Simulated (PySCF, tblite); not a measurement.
# C₇H₁₄GeO: geometry, infrared bands and NMR shifts

Wanted: the infrared bands and NMR shifts of C₇H₁₄GeO (`[GeH3][O][C@H]1[C@@H]2CCC[C@H]1C2`), by calculation.

Programs: tblite 0.8.0 and PySCF 2.14.0, with density-fitted response routines of our own. Each step states its level of theory. These are calculated values for one molecule in the gas phase, unless marked as measured. Atoms are numbered from 0 throughout.

## 1. The starting structure

23 atoms, charge 0, multiplicity 1; geometry from: force field or distance geometry start.

Bonds of the start (Å): Ge0–O1 1.80, O1–C2 1.38, C2–C3 1.54, C3–C4 1.51, C4–C5 1.50, C5–C6 1.51, C6–C7 1.51, C7–C8 1.51, C7–C2 1.51, C8–C3 1.51, Ge0–H9 1.56, Ge0–H10 1.54, Ge0–H11 1.53, C2–H12 1.11, C3–H13 1.10, C4–H14 1.11, C4–H15 1.12, C5–H16 1.13, C5–H17 1.11, C6–H18 1.13, C6–H19 1.09, C7–H20 1.10, C8–H21 1.10, C8–H22 1.10.

## 2. Geometry optimisation with GFN2-xTB

The job: settings as JSON, then the geometry in Å.

```
{"job": {"kind": "relax", "xc": "GFN2-xTB", "basis": "xTB"}, "charge": 0, "multiplicity": 1}
Ge     3.223100    -0.870500     0.203000
O      1.846600    -0.294200    -0.806900
C      0.697600    -0.117100    -0.065300
C     -0.039800     1.198200    -0.399500
C     -1.157500     1.471600     0.577100
C     -1.751900     0.217600     1.150100
C     -1.551400    -0.985800     0.253700
C     -0.457100    -0.799000    -0.766600
C     -0.632400     0.458800    -1.574800
H      2.733800    -1.002500     1.674500
H      4.350800     0.174100     0.048600
H      3.702300    -2.196700    -0.392000
H      0.743600    -0.334300     1.024200
H      0.636900     2.036200    -0.637200
H     -0.788100     2.161700     1.368600
H     -1.959900     2.004700    -0.002500
H     -1.286900     0.052600     2.166400
H     -2.835900     0.401300     1.302400
H     -1.203900    -1.808300     0.944300
H     -2.510500    -1.224500    -0.216800
H     -0.167000    -1.695800    -1.334300
H      0.072900     0.440000    -2.425200
H     -1.670200     0.738900    -1.808800
```

Started as:

```bash
$ OMP_NUM_THREADS=1 python probes_run.py task.json out
```

One launch serves the whole session: the jobs run in the order shown.

The log of the run:

```text
step      E/eV     max force
  0    -764.94771    2.037
  1    -765.17739    1.323
  2    -765.26612    0.862
  3    -765.35226    0.492
  4    -765.38939    0.332
  5    -765.41035    0.302
  6    -765.42507    0.320
  7    -765.43809    0.299
  8    -765.44709    0.220
  9    -765.45437    0.179
 10    -765.46161    0.217
 11    -765.46975    0.264
 12    -765.47876    0.262
 13    -765.48846    0.208
 14    -765.49730    0.198
 15    -765.50353    0.169
 16    -765.50779    0.140
 17    -765.51114    0.117
 18    -765.51455    0.136
 19    -765.51898    0.174
 20    -765.52363    0.167
 21    -765.52693    0.112
 22    -765.52870    0.081
 23    -765.52986    0.085
 24    -765.53120    0.126
 25    -765.53286    0.143
 26    -765.53451    0.108
 27    -765.53593    0.077
 28    -765.53723    0.091
 29    -765.53854    0.075
 30    -765.53974    0.064
 31    -765.54081    0.069
 32    -765.54189    0.081
 33    -765.54321    0.093
 34    -765.54475    0.092
 35    -765.54618    0.080
 36    -765.54732    0.090
 37    -765.54839    0.091
 38    -765.54965    0.091
 39    -765.55110    0.071
 40    -765.55245    0.073
 41    -765.55347    0.063
 42    -765.55428    0.065
 43    -765.55515    0.068
 44    -765.55623    0.069
 45    -765.55740    0.074
 46    -765.55845    0.065
 47    -765.55925    0.056
 48    -765.55988    0.050
 49    -765.56048    0.057
 50    -765.56112    0.057
 51    -765.56185    0.053
 52    -765.56271    0.081
 53    -765.56374    0.092
 54    -765.56490    0.077
 55    -765.56602    0.065
 56    -765.56694    0.063
 57    -765.56772    0.059
 58    -765.56851    0.063
 59    -765.56938    0.063
 60    -765.57041    0.067
 61    -765.57180    0.088
 62    -765.57370    0.080
 63    -765.57572    0.084
 64    -765.57713    0.084
 65    -765.57820    0.093
 66    -765.57917    0.065
 67    -765.58074    0.080
 68    -765.58227    0.095
 69    -765.58433    0.114
 70    -765.58745    0.117
 71    -765.59067    0.120
 72    -765.59333    0.100
 73    -765.59535    0.094
 74    -765.59734    0.094
 75    -765.59991    0.106
 76    -765.60338    0.129
 77    -765.60619    0.134
 78    -765.60922    0.107
 79    -765.61102    0.066
 80    -765.61182    0.062
 81    -765.61232    0.063
 82    -765.61286    0.061
 83    -765.61344    0.054
 84    -765.61379    0.043
 85    -765.61402    0.025
 86    -765.61421    0.024
 87    -765.61437    0.023
 88    -765.61453    0.029
 89    -765.61467    0.024
 90    -765.61479    0.021
 91    -765.61489    0.021
 92    -765.61501    0.024
 93    -765.61514    0.027
 94    -765.61526    0.017
 95    -765.61533    0.016
 96    -765.61538    0.014
 97    -765.61544    0.021
 98    -765.61551    0.021
 99    -765.61558    0.017
100    -765.61563    0.015
101    -765.61568    0.016
102    -765.61574    0.018
103    -765.61581    0.021
104    -765.61589    0.022
105    -765.61597    0.022
106    -765.61604    0.020
107    -765.61614    0.022
108    -765.61626    0.022
109    -765.61640    0.025
110    -765.61657    0.034
111    -765.61676    0.035
112    -765.61694    0.030
113    -765.61708    0.024
114    -765.61717    0.016
115    -765.61723    0.014
116    -765.61729    0.017
117    -765.61735    0.018
118    -765.61742    0.015
119    -765.61747    0.012
120    -765.61752    0.014
121    -765.61757    0.020
122    -765.61763    0.022
123    -765.61768    0.019
124    -765.61773    0.014
125    -765.61775    0.013
126    -765.61777    0.011
127    -765.61780    0.014
128    -765.61783    0.012
129    -765.61787    0.016
130    -765.61791    0.015
131    -765.61794    0.016
132    -765.61796    0.018
133    -765.61800    0.015
134    -765.61804    0.016
135    -765.61810    0.020
136    -765.61817    0.023
137    -765.61826    0.029
138    -765.61842    0.030
139    -765.61863    0.030
140    -765.61889    0.030
141    -765.61917    0.036
142    -765.61946    0.039
143    -765.61971    0.052
144    -765.61991    0.064
145    -765.62030    0.042
146    -765.62067    0.035
147    -765.62090    0.040
148    -765.62117    0.041
149    -765.62143    0.039
150    -765.62162    0.035
151    -765.62177    0.031
152    -765.62167    0.069
153    -765.62203    0.027
154    -765.62216    0.022
155    -765.62263    0.040
156    -765.62283    0.043
157    -765.62342    0.071
158    -765.62443    0.073
159    -765.62315    0.210
160    -765.62633    0.085
161    -765.62764    0.058
162    -765.62826    0.225
163    -765.63061    0.092
164    -765.63233    0.099
165    -765.63391    0.257
166    -765.63682    0.111
167    -765.63951    0.092
168    -765.64342    0.201
169    -765.64771    0.079
170    -765.65103    0.106
171    -765.65225    0.069
172    -765.65290    0.087
173    -765.65321    0.052
174    -765.65358    0.043
175    -765.65382    0.030
176    -765.65398    0.023
177    -765.65410    0.017
178    -765.65414    0.018
179    -765.65416    0.012
180    -765.65418    0.013
181    -765.65419    0.008
```

The steps of the relaxation: (not every step is listed)

| step | energy from step 0 (eV) | largest force (eV/Å) |
| --- | --- | --- |
| 0 | 0.0000 | 2.0372 |
| 1 | -0.2297 | 1.3228 |
| 2 | -0.3184 | 0.8624 |
| 3 | -0.4045 | 0.4922 |
| 4 | -0.4417 | 0.3318 |
| 5 | -0.4626 | 0.3016 |
| 6 | -0.4774 | 0.3202 |
| 7 | -0.4904 | 0.2995 |
| 8 | -0.4994 | 0.2198 |
| 24 | -0.5835 | 0.1259 |
| 40 | -0.6047 | 0.0732 |
| 56 | -0.6192 | 0.0628 |
| 72 | -0.6456 | 0.1000 |
| 88 | -0.6668 | 0.0294 |
| 104 | -0.6682 | 0.0222 |
| 120 | -0.6698 | 0.0139 |
| 136 | -0.6705 | 0.0227 |
| 152 | -0.6740 | 0.0686 |
| 168 | -0.6957 | 0.2009 |
| 176 | -0.7063 | 0.0225 |
| 177 | -0.7064 | 0.0172 |
| 178 | -0.7064 | 0.0182 |
| 179 | -0.7065 | 0.0121 |
| 180 | -0.7065 | 0.0129 |
| 181 | -0.7065 | 0.0081 |

Distances of close pairs at the start and the end, largest changes first:

| bond | before (Å) | after (Å) | change (Å) |
| --- | --- | --- | --- |
| Ge0–O1 | 1.802 | 1.738 | -0.064 |
| Ge0–H10 | 1.545 | 1.487 | -0.057 |
| Ge0–H9 | 1.556 | 1.506 | -0.050 |
| C5–H16 | 1.130 | 1.091 | -0.039 |
| C6–H18 | 1.129 | 1.092 | -0.037 |
| C4–C5 | 1.501 | 1.537 | +0.035 |
| C4–H15 | 1.124 | 1.093 | -0.032 |
| C7–C8 | 1.505 | 1.533 | +0.027 |

The end geometry stands in the next job.

## 3. Vibrational analysis with GFN2-xTB

The job: settings as JSON, then the geometry in Å.

```
{"job": {"kind": "ir", "xc": "GFN2-xTB", "basis": "xTB"}, "charge": 0, "multiplicity": 1}
Ge     3.128333    -0.951075    -0.366539
O      2.078476     0.236698     0.346793
C      0.697123     0.216771     0.575650
C     -0.061942     1.270376    -0.259533
C     -1.431164     1.547491     0.353161
C     -1.976929     0.294966     1.056883
C     -1.493140    -1.012072     0.407742
C     -0.113461    -0.824869    -0.214869
C     -0.211052     0.200852    -1.349358
H      3.116521    -2.237242     0.417567
H      4.422815    -0.228170    -0.247347
H      2.760907    -1.244772    -1.798246
H      0.544385     0.244337     1.658518
H      0.480388     2.181936    -0.509329
H     -1.367294     2.364972     1.073865
H     -2.108527     1.862778    -0.444108
H     -1.649438     0.309128     2.097510
H     -3.067517     0.320899     1.068722
H     -1.468027    -1.801019     1.162625
H     -2.186456    -1.328236    -0.375403
H      0.385903    -1.777526    -0.421181
H      0.647089     0.171117    -2.019539
H     -1.131744     0.209647    -1.930568
```

The log of the run:

```text
mode    cm-1     km/mol
  1      57.7      1.73
  2     105.0      1.27
  3     135.0      0.09
  4     188.7      0.11
  5     217.4      1.63
  6     256.8      2.03
  7     307.0      2.81
  8     397.1      4.03
  9     429.4      8.25
 10     490.9      4.81
 11     549.2     72.76
 12     571.1     87.91
 13     615.8    105.60
 14     656.5     55.37
 15     766.3    286.47
 16     777.4     12.24
 17     802.9    171.77
 18     834.4    168.29
 19     862.8      0.47
 20     878.8      0.06
 21     899.3     17.77
 22     912.5      2.26
 23     955.4     11.09
 24     965.8      2.31
 25     994.0      0.25
 26    1024.7      3.76
 27    1057.2      6.26
 28    1058.4     12.70
 29    1082.6     31.82
 30    1113.7      1.08
 31    1121.9     27.95
 32    1141.1     53.36
 33    1154.9      0.99
 34    1174.6      6.36
 35    1211.6     11.12
 36    1212.8     12.08
 37    1228.9      0.11
 38    1244.0      0.64
 39    1269.6      2.64
 40    1284.7      2.08
 41    1290.3      0.30
 42    1332.0      0.28
 43    1335.1      6.51
 44    1348.6      8.09
 45    1350.6      1.36
 46    1473.1      1.00
 47    1493.6      0.50
 48    1494.9      0.29
 49    1515.2      1.64
 50    1904.0    132.08
 51    1957.1    546.63
 52    2097.8    387.21
 53    2900.8    102.57
 54    2913.4     64.41
 55    2956.5     22.66
 56    2960.5      0.56
 57    2975.4      9.95
 58    2978.0     24.54
 59    2982.8     62.48
 60    2985.1     99.51
 61    2992.1    113.73
 62    2997.5     27.97
 63    3000.0     92.26
```

The strongest bands and the atoms that carry them (share of the mass-weighted mode):

| cm⁻¹ | km/mol | atoms |
| --- | --- | --- |
| 616 | 105.6 | H10 33 %, O1 23 %, H11 12 % |
| 766 | 286.5 | H10 38 %, H11 26 %, H9 21 % |
| 803 | 171.8 | H10 57 %, H9 21 %, H11 20 % |
| 834 | 168.3 | H9 49 %, H11 48 % |
| 1904 | 132.1 | H11 54 %, H9 41 % |
| 1957 | 546.6 | H9 55 %, H11 43 % |
| 2098 | 387.2 | H10 94 % |
| 2992 | 113.7 | H22 48 %, H21 27 % |

## 4. Nuclear shieldings: PBE0/pcSseg-1

Same as in step 3 but for these lines:

```diff
@@ -1,2 +1,2 @@
-{"job": {"kind": "ir", "xc": "GFN2-xTB", "basis": "xTB"}, "charge": 0, "multiplicity": 1}
+{"job": {"kind": "nmr", "xc": "PBE0", "basis": "pcSseg-1"}, "charge": 0, "multiplicity": 1}
 Ge     3.128333    -0.951075    -0.366539
```

Level: GIAO PBE0/pcSseg-1 NMR shielding, non-relativistic, gas phase.

The log of the run:

```text
coarse grid: 83464 points
cycle   1  E = -2426.2835840526  dE =  6.859e-01  |g| = 1.116e+00  |ddm| = 4.401e+00
cycle   2  E = -2426.0570210237  dE =  2.266e-01  |g| = 1.536e+00  |ddm| = 1.993e+00
cycle   3  E = -2426.4172109742  dE = -3.602e-01  |g| = 2.769e-01  |ddm| = 1.565e+00
cycle   4  E = -2426.4301871355  dE = -1.298e-02  |g| = 7.765e-02  |ddm| = 2.873e-01
cycle   5  E = -2426.4310403520  dE = -8.532e-04  |g| = 1.758e-02  |ddm| = 9.498e-02
cycle   6  E = -2426.4311040748  dE = -6.372e-05  |g| = 5.707e-03  |ddm| = 2.871e-02
cycle   7  E = -2426.4311105649  dE = -6.490e-06  |g| = 8.880e-04  |ddm| = 6.497e-03
final grid: 177912 points
cycle   8  E = -2426.4310597118  dE = -1.693e-07  |g| = 1.045e-03  |ddm| = 4.513e-03
cycle   9  E = -2426.4310595149  dE =  1.969e-07  |g| = 1.396e-03  |ddm| = 2.829e-03
cycle  10  E = -2426.4310599795  dE = -4.646e-07  |g| = 1.073e-04  |ddm| = 1.628e-03
cycle  11  E = -2426.4310599816  dE = -2.094e-09  |g| = 3.352e-05  |ddm| = 1.337e-04
cycle  12  E = -2426.4310599818  dE = -1.501e-10  |g| = 8.025e-06  |ddm| = 3.622e-05
converged SCF energy = -2426.4310599818

GIAO shielding tensors (ppm)
atom      isotropic    diamagn.    paramagn.     s11        s22        s33       span
  0 Ge    1424.117    2756.066   -1331.949   1292.294   1334.814   1645.245    352.951
  1 O      325.311     403.184     -77.873    280.276    313.145    382.512    102.237
  2 C      108.542     244.149    -135.607     83.158     92.141    150.326     67.167
  3 C      142.068     249.522    -107.454    122.675    147.100    156.430     33.754
  4 C      152.799     246.405     -93.606    143.683    147.301    167.412     23.729
  5 C      167.182     247.562     -80.380    158.379    170.297    172.869     14.490
  6 C      152.751     244.900     -92.149    143.310    147.622    167.320     24.010
  7 C      145.683     250.454    -104.771    129.161    151.041    156.846     27.685
  8 C      148.741     251.185    -102.443    129.093    152.776    164.355     35.262
  9 H       26.716      28.893      -2.177     19.889     22.534     37.724     17.834
 10 H       27.081      28.563      -1.482     19.894     22.589     38.761     18.867
 11 H       26.598      29.310      -2.712     19.464     23.863     36.466     17.002
 12 H       27.198      32.555      -5.357     20.166     28.897     32.530     12.364
 13 H       29.489      32.415      -2.926     24.609     28.910     34.948     10.339
 14 H       29.575      29.723      -0.147     24.793     27.563     36.370     11.576
 15 H       29.845      29.940      -0.095     25.610     27.875     36.051     10.441
 16 H       29.801      30.442      -0.641     26.118     27.498     35.787      9.669
 17 H       30.142      28.403       1.738     25.481     27.542     37.403     11.922
 18 H       29.599      30.169      -0.570     24.658     27.908     36.231     11.573
 19 H       29.779      30.206      -0.428     25.508     27.939     35.889     10.380
 20 H       29.579      34.077      -4.498     24.206     30.353     34.178      9.972
 21 H       29.035      33.138      -4.104     24.776     29.843     32.484      7.708
 22 H       30.727      32.766      -2.038     26.852     28.798     36.532      9.680
```

Run time: 53 s. Hardware: 1 thread of Arm Neoverse V2, shared host; peak memory 1.1 GiB.

The references, computed at this level on geometries of the same kind, shield at (ppm): ¹H TMS 31.72, ¹³C TMS 186.9, ¹⁷O H2O 336.1, ⁷³Ge GeMe4 1331. Their shielding less the atom's gives the shift. The references are single molecules in the gas phase, so shifts against H2O, NH3, PH3, H3PO4 or CFCl3 are not on the usual liquid scales and can be off by tens of ppm. Atoms listed in one row are averaged.

| atoms | environment | σ (ppm) | δ (ppm) |
| --- | --- | --- | --- |
| C2 | sp3 CH bonded to O | 108.5 | 78.4 |
| C3, C7 | sp3 CH in a ring | 143.9 | 43.0 |
| C8 | sp3 CH2 in a ring | 148.7 | 38.2 |
| C4, C6 | sp3 CH2 in a ring | 152.8 | 34.2 |
| C5 | sp3 CH2 in a ring | 167.2 | 19.7 |
| H9, H10, H11 | hydrogen on a germanium bonded to O | 26.80 | 4.92 |
| H12 | hydrogen on an sp3 CH bonded to O | 27.20 | 4.52 |
| H21 | hydrogen on an sp3 CH2 in a ring | 29.03 | 2.68 |
| H13, H20 | hydrogen on an sp3 CH in a ring | 29.53 | 2.18 |
| H14, H18 | hydrogen on an sp3 CH2 in a ring | 29.59 | 2.13 |
| H16 | hydrogen on an sp3 CH2 in a ring | 29.80 | 1.92 |
| H15, H19 | hydrogen on an sp3 CH2 in a ring | 29.81 | 1.90 |
| H17 | hydrogen on an sp3 CH2 in a ring | 30.14 | 1.58 |
| H22 | hydrogen on an sp3 CH2 in a ring | 30.73 | 0.99 |
| Ge0 | germanium bonded to O, 3 H | 1424 | -93 |
| O1 | oxygen bonded to C, Ge | 325.3 | 10.8 |

The run also stored atomic charges by several schemes (e):

| atoms | Mulliken | IAO | Hirshfeld | ESP fit |
| --- | --- | --- | --- | --- |
| Ge0 | 0.51 | 0.73 | 0.38 | 0.47 |
| O1 | -0.73 | -0.62 | -0.24 | -0.43 |
| C2 | 0.27 | 0.09 | 0.04 | -0.15 |
| C3, C7 | -0.33 | -0.12 | -0.04 | 0.41 |
| C4, C6 | -0.11 | -0.26 | -0.07 | -0.47 |
| C5 | -0.27 | -0.26 | -0.07 | 0.33 |
| C8 | -0.09 | -0.27 | -0.08 | -0.65 |

Mayer bond orders: Ge0–O1 0.83, O1–C2 0.86, C2–C3 0.92, C3–C4 1.00, C4–C5 1.02, C5–C6 1.03, C6–C7 1.01, C7–C8 0.95, C7–C2 0.93, C8–C3 0.95.

Ring of atoms C2, C3, C4, C5, C6, C7: NICS(0) -2.7, NICS(1) -4.1, NICS(1)zz -0.3 ppm (means of both faces).

Ring of atoms C2, C3, C7, C8: NICS(0) -2.4, NICS(1) -1.6, NICS(1)zz -3.7 ppm (means of both faces).

The two faces differ (NICS(1)zz -8.1 and 0.6 ppm).

## 5. Results

| quantity | value |
| --- | --- |
| strongest single infrared mode (GFN2-xTB) | 1957 cm⁻¹, 547 km/mol |
| zero-point energy (GFN2-xTB) | 119.0 kcal/mol |
| ¹³C shifts against TMS (PBE0/pcSseg-1, means over atoms taken as alike) | 78.4, 43.0, 38.2, 34.2, 19.7 ppm |
| ¹H shifts against TMS (PBE0/pcSseg-1, means over atoms taken as alike) | 4.92, 4.52, 2.68, 2.18, 2.13, 1.92, 1.90, 1.58, 0.99 ppm |
| ⁷³Ge shifts against GeMe4 (PBE0/pcSseg-1) | -93 ppm |
| ¹⁷O shifts against H2O (PBE0/pcSseg-1) | 10.8 ppm |

What this shows: The optimisation took 181 steps and gained 0.706 eV; among the close pairs (by a distance rule), Ge0–O1 changed most, from 1.802 to 1.738 Å. No mode is imaginary among the 63: a minimum at this level. The strongest single mode, at 1957 cm⁻¹, moves mainly H9 and H11. Unscaled tight-binding wavenumbers are off by several per cent, some by more. Its intensities can rank the bands wrongly. C2 (sp3 CH bonded to O) lies farthest downfield among carbon, at 78.4 ppm; pulled downfield by the heteroatom. At PBE0/pcSseg-1: Shielding is most anisotropic at Ge0 (span 353 ppm, paramagnetic term -1332 ppm). Spin-orbit coupling is left out, which matters for shieldings and couplings at and beside the heavy atoms.
